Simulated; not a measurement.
H3ISSi, SMILES S[SiH2]I, a rigid scan of one bond length

Run with an electronic-structure code, Python API.

Script `scan_h3issi.py`:
```python
"""Stretching a bond of H3ISSi, the rest held rigid."""

import dft as az
from ase import Atoms
import numpy as np


def main() -> None:
    atoms = Atoms(["S", "Si", "I", "H", "H", "H"], positions=[
        [-0.9853, -1.4356, -0.1059],
        [0.4579, 0.0827, 0.2886],
        [-0.622, 2.2928, 0.2126],
        [-1.3673, -0.8586, -1.286],
        [1.5056, 0.0002, -0.7812],
        [1.0531, -0.1455, 1.6258],
    ])
    molecule = az.Crystal.molecule_from_ase(atoms)

    symbols = [site.symbol for site in molecule.cartesian_sites]
    start = np.array([site.position_ang for site in molecule.cartesian_sites])
    axis = (start[2] - start[1]) / np.linalg.norm(start[2] - start[1])
    moving = [2]
    lengths, energies = [2.166, 2.264, 2.363, 2.461, 2.559, 2.658, 2.756, 2.904], []
    for length in lengths:
        xyz = start.copy()
        xyz[moving] += (length - np.linalg.norm(start[2] - start[1])) * axis
        point = az.Crystal.molecule()
        for symbol, place in zip(symbols, xyz):
            point = point.atom(symbol, place.tolist())
        job = (
            point.calculation()
            .basis(gaussian="def2-SVP")
            .functional("pbe")
        )
        r = job.run(threads=1).report
        energies.append(r["free_energy_ev"])
        print(f"r = {length:6.3f} A  E = {energies[-1]:.5f} eV  <S^2> = {abs(r['mean_field']['state']['spin_squared']):.3f}")

    # quartic fit about the minimum
    fit = np.polynomial.Polynomial.fit(lengths, np.array(energies) - min(energies), 4).convert()
    roots = [r.real for r in fit.deriv().roots() if abs(r.imag) < 1e-9 and fit.deriv(2)(r.real) > 0]
    r_e = min(roots, key=lambda r: abs(r - lengths[int(np.argmin(energies))]))
    print(f"minimum of the fit at {r_e:.4f} A, force constant {fit.deriv(2)(r_e):.2f} eV/A^2")


if __name__ == "__main__":
    main()
```

Running `python scan_h3issi.py` prints:
```text
r =  2.166 A  E = -26848.35898 eV  <S^2> = 0.000
r =  2.264 A  E = -26848.83380 eV  <S^2> = 0.000
r =  2.363 A  E = -26849.07792 eV  <S^2> = 0.000
r =  2.461 A  E = -26849.15758 eV  <S^2> = 0.000
r =  2.559 A  E = -26849.12699 eV  <S^2> = 0.000
r =  2.658 A  E = -26849.02133 eV  <S^2> = 0.000
r =  2.756 A  E = -26848.86930 eV  <S^2> = 0.000
r =  2.904 A  E = -26848.59064 eV  <S^2> = 0.000
minimum of the fit at 2.4756 A, force constant 10.85 eV/A^2
```

Notes:
- Total energies depend on the basis set; only differences at equal settings carry meaning.
- The rest of the molecule is held rigid at a force-field or estimated start geometry, and the basis set is modest; single-reference methods fail as a bond breaks.
- def2 sets replace the cores of elements past krypton by effective core potentials.
- The orbitals are restricted, so S² is zero by construction.
- It ran for 13 s on 1 thread of Arm Neoverse V1, with other jobs on the host, peak memory 0.19 GiB.
